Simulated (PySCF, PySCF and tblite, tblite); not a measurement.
# C₅H₅NO: conformers and averaged spectra, part 2 of 4

PySCF and tblite. Atoms count from 0.

## Step 10: Shieldings, conformer 1: PBE0/pcSseg-1 in cyclohexane

The job: settings as JSON, then the geometry in Å.

```
{"job": {"xc": "PBE0", "basis": "pcSseg-1", "solvent": "cyclohexane", "kind": "nmr", "pop": false}, "charge": 0, "multiplicity": 1}
O      2.580084    -1.071445     0.612620
C      2.045160    -0.178510    -0.012314
C      0.613344     0.034487    -0.024194
C     -0.190637     0.968446    -0.672486
C     -1.525635     0.685088    -0.318874
C     -1.497759    -0.411934     0.534466
N     -0.209858    -0.786488     0.698639
H      2.635180     0.543271    -0.627525
H      0.164722     1.761701    -1.327889
H     -2.418813     1.214230    -0.644166
H     -2.312395    -0.939332     1.026832
H      0.151530    -1.550944     1.256730
```

Output:

```text
coarse grid: 10680 points
cycle   1  E = -322.9367894176  dE =  1.396e+00  |g| = 7.679e-01  |ddm| = 3.324e+00
cycle   2  E = -322.5810083774  dE =  3.558e-01  |g| = 1.542e+00  |ddm| = 2.533e+00
cycle   3  E = -323.0534132361  dE = -4.724e-01  |g| = 1.369e-01  |ddm| = 1.967e+00
cycle   4  E = -323.0569602247  dE = -3.547e-03  |g| = 7.277e-02  |ddm| = 1.850e-01
cycle   5  E = -323.0581390491  dE = -1.179e-03  |g| = 2.329e-02  |ddm| = 7.756e-02
cycle   6  E = -323.0582616667  dE = -1.226e-04  |g| = 6.279e-03  |ddm| = 2.219e-02
cycle   7  E = -323.0582698143  dE = -8.148e-06  |g| = 1.956e-03  |ddm| = 5.842e-03
final grid: 105104 points
cycle   8  E = -323.1071694999  dE = -6.954e-06  |g| = 1.272e-02  |ddm| = 3.117e-02
cycle   9  E = -323.1070880563  dE =  8.144e-05  |g| = 2.424e-02  |ddm| = 3.137e-02
cycle  10  E = -323.1072017815  dE = -1.137e-04  |g| = 2.063e-03  |ddm| = 2.199e-02
cycle  11  E = -323.1072026337  dE = -8.522e-07  |g| = 2.640e-04  |ddm| = 1.584e-03
cycle  12  E = -323.1072026459  dE = -1.220e-08  |g| = 1.419e-04  |ddm| = 2.856e-04
cycle  13  E = -323.1072026500  dE = -4.082e-09  |g| = 3.836e-05  |ddm| = 1.212e-04
cycle  14  E = -323.1072026503  dE = -3.300e-10  |g| = 1.477e-05  |ddm| = 4.612e-05
converged SCF energy = -323.1072026503

GIAO shielding tensors (ppm)
atom      isotropic    diamagn.    paramagn.     s11        s22        s33       span
  0 O     -236.939     398.879    -635.818   -769.626   -336.480    395.288   1164.914
  1 C        2.359     242.574    -240.215    -85.220     -4.152     96.449    181.669
  2 C       48.480     256.843    -208.363     -6.705     24.915    127.231    133.936
  3 C       61.009     252.055    -191.046    -14.562     31.132    166.457    181.019
  4 C       68.081     255.056    -186.974     -9.156     53.630    159.769    168.925
  5 C       55.746     250.713    -194.967    -22.114     47.513    141.839    163.953
  6 N       91.475     327.936    -236.461     -6.892     84.116    197.200    204.092
  7 H       21.743      26.889      -5.146     18.642     22.368     24.217      5.575
  8 H       24.284      31.485      -7.202     22.354     25.088     25.409      3.055
  9 H       24.757      30.307      -5.550     22.249     25.531     26.491      4.242
 10 H       24.164      29.131      -4.966     20.803     25.376     26.313      5.511
 11 H       22.373      32.689     -10.316     15.531     23.258     28.331     12.800
```

Wall time 11 s (1 thread of Arm Neoverse V1, shared host); peak memory 0.8 GiB.

This run: HOMO -6.80 eV, LUMO -1.37 eV; dipole 2.93 D.

## Step 11: Single-point energy, conformer 1: PBE0/def2-TZVP in cyclohexane

The job, as its differences from that of step 10:

```diff
@@ -1,2 +1,2 @@
-{"job": {"xc": "PBE0", "basis": "pcSseg-1", "solvent": "cyclohexane", "kind": "nmr", "pop": false}, "charge": 0, "multiplicity": 1}
+{"job": {"xc": "PBE0", "basis": "def2-TZVP", "solvent": "cyclohexane", "kind": "sp"}, "charge": 0, "multiplicity": 1}
 O      2.580084    -1.071445     0.612620
```

Output:

```text
coarse grid: 10680 points
cycle   1  E = -323.1516284508  dE =  1.387e+00  |g| = 7.891e-01  |ddm| = 2.904e+00
cycle   2  E = -322.7665808549  dE =  3.850e-01  |g| = 1.602e+00  |ddm| = 4.569e+00
cycle   3  E = -323.2725738818  dE = -5.060e-01  |g| = 1.541e-01  |ddm| = 3.828e+00
cycle   4  E = -323.2769479461  dE = -4.374e-03  |g| = 8.319e-02  |ddm| = 1.866e-01
cycle   5  E = -323.2785019742  dE = -1.554e-03  |g| = 2.495e-02  |ddm| = 8.426e-02
cycle   6  E = -323.2786407114  dE = -1.387e-04  |g| = 7.049e-03  |ddm| = 2.338e-02
cycle   7  E = -323.2786512800  dE = -1.057e-05  |g| = 2.192e-03  |ddm| = 8.158e-03
cycle   8  E = -323.2786523059  dE = -1.026e-06  |g| = 5.396e-04  |ddm| = 3.417e-03
final grid: 105104 points
cycle   9  E = -323.2629486763  dE = -3.896e-05  |g| = 1.056e-02  |ddm| = 7.726e-02
cycle  10  E = -323.2628949246  dE =  5.375e-05  |g| = 1.975e-02  |ddm| = 2.582e-02
cycle  11  E = -323.2629704118  dE = -7.549e-05  |g| = 2.000e-03  |ddm| = 2.162e-02
cycle  12  E = -323.2629711713  dE = -7.595e-07  |g| = 3.852e-04  |ddm| = 2.601e-03
cycle  13  E = -323.2629711979  dE = -2.658e-08  |g| = 1.847e-04  |ddm| = 3.484e-04
cycle  14  E = -323.2629712054  dE = -7.517e-09  |g| = 3.475e-05  |ddm| = 1.623e-04
cycle  15  E = -323.2629712056  dE = -2.372e-10  |g| = 1.694e-05  |ddm| = 4.244e-05
converged SCF energy = -323.2629712056
```

It took 13 s on 1 thread of Arm Neoverse V1, shared host; peak memory 0.89 GiB.

In short: HOMO -6.75 eV, LUMO -1.40 eV; dipole 3.03 D.

## Step 12: Shieldings, conformer 2: PBE0/pcSseg-1 in cyclohexane

The job: settings as JSON, then the geometry in Å.

```
{"job": {"xc": "PBE0", "basis": "pcSseg-1", "solvent": "cyclohexane", "kind": "nmr", "pop": false}, "charge": 0, "multiplicity": 1}
O      2.845186    -0.765946    -0.203322
C      2.056861     0.131416    -0.019247
C      0.613011    -0.011020    -0.044568
C     -0.174655    -1.134699    -0.271926
C     -1.520896    -0.729841    -0.188302
C     -1.523260     0.631205     0.088306
N     -0.237400     1.047701     0.170997
H      2.412143     1.177265     0.191593
H      0.218362    -2.128405    -0.474540
H     -2.404276    -1.352447    -0.313944
H     -2.353531     1.320130     0.229621
H      0.060222     1.994876     0.364001
```

Output:

```text
coarse grid: 10680 points
cycle   1  E = -322.9214356444  dE =  1.404e+00  |g| = 7.905e-01  |ddm| = 3.314e+00
cycle   2  E = -322.4991045497  dE =  4.223e-01  |g| = 1.645e+00  |ddm| = 3.276e+00
cycle   3  E = -323.0486955717  dE = -5.496e-01  |g| = 1.301e-01  |ddm| = 2.572e+00
cycle   4  E = -323.0518127966  dE = -3.117e-03  |g| = 7.245e-02  |ddm| = 1.766e-01
cycle   5  E = -323.0529988402  dE = -1.186e-03  |g| = 2.003e-02  |ddm| = 7.794e-02
cycle   6  E = -323.0530890218  dE = -9.018e-05  |g| = 6.546e-03  |ddm| = 2.037e-02
cycle   7  E = -323.0530977618  dE = -8.740e-06  |g| = 2.055e-03  |ddm| = 5.887e-03
final grid: 105104 points
cycle   8  E = -323.1024198072  dE = -5.201e-06  |g| = 1.320e-02  |ddm| = 3.175e-02
cycle   9  E = -323.1023296622  dE =  9.015e-05  |g| = 2.538e-02  |ddm| = 3.630e-02
cycle  10  E = -323.1024545214  dE = -1.249e-04  |g| = 2.107e-03  |ddm| = 2.578e-02
cycle  11  E = -323.1024554429  dE = -9.214e-07  |g| = 2.409e-04  |ddm| = 1.753e-03
cycle  12  E = -323.1024554545  dE = -1.160e-08  |g| = 1.153e-04  |ddm| = 3.181e-04
cycle  13  E = -323.1024554574  dE = -2.919e-09  |g| = 2.839e-05  |ddm| = 1.075e-04
cycle  14  E = -323.1024554575  dE = -1.536e-10  |g| = 1.463e-05  |ddm| = 3.404e-05
converged SCF energy = -323.1024554575

GIAO shielding tensors (ppm)
atom      isotropic    diamagn.    paramagn.     s11        s22        s33       span
  0 O     -260.312     398.325    -658.636   -818.407   -343.801    381.274   1199.681
  1 C        4.681     242.128    -237.447    -81.985      4.437     91.591    173.576
  2 C       48.172     258.288    -210.115    -26.350     46.189    124.678    151.027
  3 C       64.560     251.135    -186.575    -16.663     39.010    171.334    187.996
  4 C       67.615     254.961    -187.346    -11.279     53.441    160.683    171.962
  5 C       55.906     251.125    -195.219    -21.206     47.806    141.117    162.324
  6 N       86.963     328.427    -241.464      0.370     76.522    183.998    183.628
  7 H       21.672      26.505      -4.833     18.352     22.382     24.283      5.931
  8 H       23.841      31.730      -7.889     20.906     24.900     25.717      4.810
  9 H       24.651      30.333      -5.681     22.020     25.587     26.347      4.327
 10 H       24.253      29.235      -4.982     21.104     25.148     26.506      5.402
 11 H       23.145      32.387      -9.242     17.979     22.882     28.573     10.595
```

Run time: 11 s. Hardware: 1 thread of Arm Neoverse V1, shared host; peak memory 0.8 GiB.

Key values: HOMO -6.77 eV, LUMO -1.35 eV; dipole 5.12 D.

## Step 13: Single-point energy, conformer 2: PBE0/def2-TZVP in cyclohexane

The job, as its differences from that of step 12:

```diff
@@ -1,2 +1,2 @@
-{"job": {"xc": "PBE0", "basis": "pcSseg-1", "solvent": "cyclohexane", "kind": "nmr", "pop": false}, "charge": 0, "multiplicity": 1}
+{"job": {"xc": "PBE0", "basis": "def2-TZVP", "solvent": "cyclohexane", "kind": "sp"}, "charge": 0, "multiplicity": 1}
 O      2.845186    -0.765946    -0.203322
```

Output:

```text
coarse grid: 10680 points
cycle   1  E = -323.1355816035  dE =  1.395e+00  |g| = 8.124e-01  |ddm| = 2.935e+00
cycle   2  E = -322.6759161358  dE =  4.597e-01  |g| = 1.712e+00  |ddm| = 7.377e+00
cycle   3  E = -323.2675705358  dE = -5.917e-01  |g| = 1.485e-01  |ddm| = 6.313e+00
cycle   4  E = -323.2714572849  dE = -3.887e-03  |g| = 8.514e-02  |ddm| = 1.837e-01
cycle   5  E = -323.2731135703  dE = -1.656e-03  |g| = 2.135e-02  |ddm| = 9.357e-02
cycle   6  E = -323.2732143520  dE = -1.008e-04  |g| = 7.407e-03  |ddm| = 2.508e-02
cycle   7  E = -323.2732258183  dE = -1.147e-05  |g| = 2.335e-03  |ddm| = 1.031e-02
cycle   8  E = -323.2732269824  dE = -1.164e-06  |g| = 5.872e-04  |ddm| = 5.001e-03
final grid: 105104 points
cycle   9  E = -323.2580555947  dE = -4.095e-05  |g| = 1.084e-02  |ddm| = 9.188e-02
cycle  10  E = -323.2579980401  dE =  5.755e-05  |g| = 2.040e-02  |ddm| = 3.263e-02
cycle  11  E = -323.2580783844  dE = -8.034e-05  |g| = 2.042e-03  |ddm| = 2.874e-02
cycle  12  E = -323.2580791998  dE = -8.154e-07  |g| = 3.513e-04  |ddm| = 3.753e-03
cycle  13  E = -323.2580792236  dE = -2.379e-08  |g| = 1.646e-04  |ddm| = 4.309e-04
cycle  14  E = -323.2580792301  dE = -6.518e-09  |g| = 3.818e-05  |ddm| = 2.277e-04
cycle  15  E = -323.2580792304  dE = -2.981e-10  |g| = 1.781e-05  |ddm| = 4.634e-05
converged SCF energy = -323.2580792304
```

Run time: 13 s. Hardware: 1 thread of Arm Neoverse V1, shared host; peak memory 0.91 GiB.

This run: HOMO -6.73 eV, LUMO -1.37 eV; dipole 5.17 D.

## Step 14: Boltzmann average: properties at PBE0/pcSseg-1 in cyclohexane

The job: settings as JSON, then the geometry in Å.

```
{"job": {"study": "conf", "smiles": "O=Cc1ccc[nH]1", "search": {"seed": 6660, "n_embed": 90, "ff_keep": 14, "window": 4.0, "nmax": 5, "temps": [220, 260, 298.15, 340, 380], "t_ref": 298.15, "order": 0.001, "geom": true}, "level": {"nmr": {"xc": "PBE0", "basis": "pcSseg-1", "solvent": "cyclohexane"}, "sp": {"xc": "PBE0", "basis": "def2-TZVP", "solvent": "cyclohexane"}}, "kind": "conf"}, "charge": 0, "multiplicity": 1}
O      2.580084    -1.071445     0.612620
C      2.045160    -0.178510    -0.012314
C      0.613344     0.034487    -0.024194
C     -0.190637     0.968446    -0.672486
C     -1.525635     0.685088    -0.318874
C     -1.497759    -0.411934     0.534466
N     -0.209858    -0.786488     0.698639
H      2.635180     0.543271    -0.627525
H      0.164722     1.761701    -1.327889
H     -2.418813     1.214230    -0.644166
H     -2.312395    -0.939332     1.026832
H      0.151530    -1.550944     1.256730
```

Output:

```text
conformer  sym    E(xTB)   E(DFT)   G(298.15 K)  weight  dipole/D
    1     Cs      0.000    0.000    0.000   0.9925    3.029
    2     Cs      2.388    3.085    2.890   0.0076    5.172

mean shielding (ppm) by class
class atoms           220 K      260 K   298.15 K      340 K      380 K
  0 O  0            -236.97   -237.025   -237.116   -237.264   -237.451
  1 C  1              2.362      2.367      2.376      2.391       2.41
  2 C  2              48.48     48.479     48.478     48.476     48.474
  3 C  3             61.013     61.022     61.036     61.058     61.086
  4 C  4             68.081      68.08     68.078     68.075     68.071
  5 C  5             55.746     55.746     55.747     55.748     55.749
  6 N  6             91.469     91.458     91.441     91.412     91.376
  7 H  7             21.742     21.742     21.742     21.742     21.741
  8 H  8             24.283     24.282      24.28     24.278     24.274
  9 H  9             24.757     24.756     24.756     24.755     24.754
 10 H  10            24.164     24.165     24.165     24.165     24.166
 11 H  11            22.374     22.376     22.379     22.384      22.39
```

Wall time 48 s (1 thread of Arm Neoverse V1, shared host). This counts the runs that the step sums up.

Against the first level, at 298 K (shifts, ppm; largest changes first):

```tsv
atoms	PBE0/pcSseg-1	PBE0/pcSseg-1 in cyclohexane	change
O0	592.7	575.4	-17.3
N6	172.3	175.4	+3.1
C5	127.2	129.1	+1.9
C1	180.7	182.4	+1.7
C3	122.6	123.8	+1.2
C2	136.0	136.3	+0.4
C4	116.5	116.7	+0.3
H11	8.66	8.88	+0.22
H10	6.92	7.09	+0.17
H8	6.85	6.98	+0.12
```

Weights: from PBE0/def2-TZVP energies 1: 100 %, 2: 0 %; from PBE0/def2-TZVP in cyclohexane energies 1: 99 %, 2: 1 % (with a dispersion term where the level has one and the same thermal terms, so they don't follow from the SCF energies alone). Times: 49 s and 48 s.

## Step 15: Shieldings, conformer 1: PBE0/pcSseg-1 in chloroform

The job: settings as JSON, then the geometry in Å.

```
{"job": {"xc": "PBE0", "basis": "pcSseg-1", "solvent": "chloroform", "kind": "nmr", "pop": false}, "charge": 0, "multiplicity": 1}
O      2.580084    -1.071445     0.612620
C      2.045160    -0.178510    -0.012314
C      0.613344     0.034487    -0.024194
C     -0.190637     0.968446    -0.672486
C     -1.525635     0.685088    -0.318874
C     -1.497759    -0.411934     0.534466
N     -0.209858    -0.786488     0.698639
H      2.635180     0.543271    -0.627525
H      0.164722     1.761701    -1.327889
H     -2.418813     1.214230    -0.644166
H     -2.312395    -0.939332     1.026832
H      0.151530    -1.550944     1.256730
```

Output:

```text
coarse grid: 10680 points
cycle   1  E = -322.9449699084  dE =  1.388e+00  |g| = 7.598e-01  |ddm| = 3.324e+00
cycle   2  E = -322.6306263865  dE =  3.143e-01  |g| = 1.476e+00  |ddm| = 2.338e+00
cycle   3  E = -323.0579622628  dE = -4.273e-01  |g| = 1.262e-01  |ddm| = 1.787e+00
cycle   4  E = -323.0610649624  dE = -3.103e-03  |g| = 6.330e-02  |ddm| = 1.619e-01
cycle   5  E = -323.0619593704  dE = -8.944e-04  |g| = 1.961e-02  |ddm| = 6.540e-02
cycle   6  E = -323.0620458002  dE = -8.643e-05  |g| = 5.522e-03  |ddm| = 1.839e-02
cycle   7  E = -323.0620520163  dE = -6.216e-06  |g| = 1.729e-03  |ddm| = 4.915e-03
final grid: 105104 points
cycle   8  E = -323.1109329799  dE = -9.288e-06  |g| = 1.220e-02  |ddm| = 3.126e-02
cycle   9  E = -323.1108646218  dE =  6.836e-05  |g| = 2.260e-02  |ddm| = 2.892e-02
cycle  10  E = -323.1109627770  dE = -9.816e-05  |g| = 1.896e-03  |ddm| = 1.995e-02
cycle  11  E = -323.1109635009  dE = -7.240e-07  |g| = 2.507e-04  |ddm| = 1.447e-03
cycle  12  E = -323.1109635123  dE = -1.138e-08  |g| = 1.291e-04  |ddm| = 2.641e-04
cycle  13  E = -323.1109635157  dE = -3.388e-09  |g| = 3.354e-05  |ddm| = 1.054e-04
cycle  14  E = -323.1109635159  dE = -2.412e-10  |g| = 1.375e-05  |ddm| = 3.969e-05
converged SCF energy = -323.1109635159

GIAO shielding tensors (ppm)
atom      isotropic    diamagn.    paramagn.     s11        s22        s33       span
  0 O     -221.220     399.397    -620.617   -740.395   -319.999    396.734   1137.130
  1 C        1.266     242.649    -241.383    -83.978     -9.293     97.069    181.047
  2 C       48.524     256.825    -208.301     -6.363     24.702    127.233    133.596
  3 C       60.362     251.891    -191.529    -15.446     30.036    166.495    181.942
  4 C       68.194     255.154    -186.960     -8.919     53.510    159.991    168.909
  5 C       54.500     250.385    -195.885    -23.454     44.962    141.990    165.443
  6 N       89.958     327.833    -237.875     -8.985     81.300    197.558    206.543
  7 H       21.737      26.824      -5.086     18.564     22.429     24.219      5.655
  8 H       24.174      31.427      -7.253     22.231     24.977     25.315      3.084
  9 H       24.690      30.307      -5.617     22.171     25.439     26.461      4.289
 10 H       24.012      28.998      -4.986     20.612     25.228     26.195      5.583
 11 H       22.191      32.484     -10.293     15.308     23.140     28.125     12.816
```

Wall time 11 s (1 thread of Arm Neoverse V1, shared host); peak memory 0.8 GiB.

In short: HOMO -6.78 eV, LUMO -1.38 eV; dipole 3.15 D.

## Step 16: Single-point energy, conformer 1: PBE0/def2-TZVP in chloroform

The job, as its differences from that of step 15:

```diff
@@ -1,2 +1,2 @@
-{"job": {"xc": "PBE0", "basis": "pcSseg-1", "solvent": "chloroform", "kind": "nmr", "pop": false}, "charge": 0, "multiplicity": 1}
+{"job": {"xc": "PBE0", "basis": "def2-TZVP", "solvent": "chloroform", "kind": "sp"}, "charge": 0, "multiplicity": 1}
 O      2.580084    -1.071445     0.612620
```

Output:

```text
coarse grid: 10680 points
cycle   1  E = -323.1597916591  dE =  1.379e+00  |g| = 7.812e-01  |ddm| = 2.903e+00
cycle   2  E = -322.8165497898  dE =  3.432e-01  |g| = 1.538e+00  |ddm| = 4.203e+00
cycle   3  E = -323.2773172246  dE = -4.608e-01  |g| = 1.425e-01  |ddm| = 3.484e+00
cycle   4  E = -323.2811305430  dE = -3.813e-03  |g| = 7.380e-02  |ddm| = 1.583e-01
cycle   5  E = -323.2823602330  dE = -1.230e-03  |g| = 2.101e-02  |ddm| = 7.164e-02
cycle   6  E = -323.2824581770  dE = -9.794e-05  |g| = 6.128e-03  |ddm| = 2.008e-02
cycle   7  E = -323.2824660284  dE = -7.851e-06  |g| = 1.947e-03  |ddm| = 6.880e-03
final grid: 105104 points
cycle   8  E = -323.2667346329  dE = -3.456e-05  |g| = 1.192e-02  |ddm| = 7.816e-02
cycle   9  E = -323.2666696080  dE =  6.502e-05  |g| = 2.194e-02  |ddm| = 2.919e-02
cycle  10  E = -323.2667624443  dE = -9.284e-05  |g| = 2.035e-03  |ddm| = 2.316e-02
cycle  11  E = -323.2667632181  dE = -7.738e-07  |g| = 3.937e-04  |ddm| = 2.197e-03
cycle  12  E = -323.2667632465  dE = -2.832e-08  |g| = 1.600e-04  |ddm| = 3.262e-04
cycle  13  E = -323.2667632518  dE = -5.296e-09  |g| = 4.090e-05  |ddm| = 1.487e-04
cycle  14  E = -323.2667632521  dE = -3.516e-10  |g| = 1.736e-05  |ddm| = 5.329e-05
converged SCF energy = -323.2667632521
```

Run time: 13 s. Hardware: 1 thread of Arm Neoverse V1, shared host; peak memory 0.89 GiB.

In short: HOMO -6.73 eV, LUMO -1.41 eV; dipole 3.29 D.

## Step 17: Shieldings, conformer 2: PBE0/pcSseg-1 in chloroform

The job: settings as JSON, then the geometry in Å.

```
{"job": {"xc": "PBE0", "basis": "pcSseg-1", "solvent": "chloroform", "kind": "nmr", "pop": false}, "charge": 0, "multiplicity": 1}
O      2.845186    -0.765946    -0.203322
C      2.056861     0.131416    -0.019247
C      0.613011    -0.011020    -0.044568
C     -0.174655    -1.134699    -0.271926
C     -1.520896    -0.729841    -0.188302
C     -1.523260     0.631205     0.088306
N     -0.237400     1.047701     0.170997
H      2.412143     1.177265     0.191593
H      0.218362    -2.128405    -0.474540
H     -2.404276    -1.352447    -0.313944
H     -2.353531     1.320130     0.229621
H      0.060222     1.994876     0.364001
```

Output:

```text
coarse grid: 10680 points
cycle   1  E = -322.9342905047  dE =  1.391e+00  |g| = 7.760e-01  |ddm| = 3.314e+00
cycle   2  E = -322.5854600342  dE =  3.488e-01  |g| = 1.537e+00  |ddm| = 2.889e+00
cycle   3  E = -323.0543917243  dE = -4.689e-01  |g| = 1.219e-01  |ddm| = 2.217e+00
cycle   4  E = -323.0572608249  dE = -2.869e-03  |g| = 6.239e-02  |ddm| = 1.565e-01
cycle   5  E = -323.0581391778  dE = -8.784e-04  |g| = 1.749e-02  |ddm| = 6.535e-02
cycle   6  E = -323.0582078198  dE = -6.864e-05  |g| = 5.455e-03  |ddm| = 1.711e-02
cycle   7  E = -323.0582137989  dE = -5.979e-06  |g| = 1.776e-03  |ddm| = 4.774e-03
final grid: 105104 points
cycle   8  E = -323.1075093140  dE = -8.313e-06  |g| = 1.251e-02  |ddm| = 3.183e-02
cycle   9  E = -323.1074363525  dE =  7.296e-05  |g| = 2.329e-02  |ddm| = 3.286e-02
cycle  10  E = -323.1075406721  dE = -1.043e-04  |g| = 1.928e-03  |ddm| = 2.290e-02
cycle  11  E = -323.1075414410  dE = -7.689e-07  |g| = 2.375e-04  |ddm| = 1.581e-03
cycle  12  E = -323.1075414520  dE = -1.101e-08  |g| = 1.145e-04  |ddm| = 2.811e-04
cycle  13  E = -323.1075414548  dE = -2.839e-09  |g| = 2.742e-05  |ddm| = 1.011e-04
cycle  14  E = -323.1075414550  dE = -1.485e-10  |g| = 1.338e-05  |ddm| = 3.193e-05
converged SCF energy = -323.1075414550

GIAO shielding tensors (ppm)
atom      isotropic    diamagn.    paramagn.     s11        s22        s33       span
  0 O     -238.691     399.105    -637.796   -777.161   -322.882    383.970   1161.131
  1 C        2.729     242.293    -239.564    -80.588     -4.032     92.808    173.395
  2 C       48.089     257.996    -209.907    -26.417     46.020    124.666    151.083
  3 C       65.205     251.377    -186.172    -16.096     40.171    171.541    187.636
  4 C       68.020     254.996    -186.976    -10.546     53.622    160.983    171.529
  5 C       54.205     250.775    -196.570    -22.969     44.298    141.286    164.255
  6 N       83.543     328.183    -244.639     -4.732     70.825    184.538    189.270
  7 H       21.667      26.440      -4.773     18.249     22.427     24.324      6.076
  8 H       23.849      31.794      -7.945     20.937     24.892     25.718      4.781
  9 H       24.601      30.326      -5.725     21.943     25.501     26.359      4.416
 10 H       24.077      29.093      -5.016     20.896     24.984     26.349      5.453
 11 H       22.771      32.008      -9.237     17.513     22.555     28.246     10.734
```

Run time: 11 s. Hardware: 1 thread of Arm Neoverse V1, shared host; peak memory 0.81 GiB.

In short: HOMO -6.76 eV, LUMO -1.36 eV; dipole 5.64 D.

(Continued in part 3 of 4.)
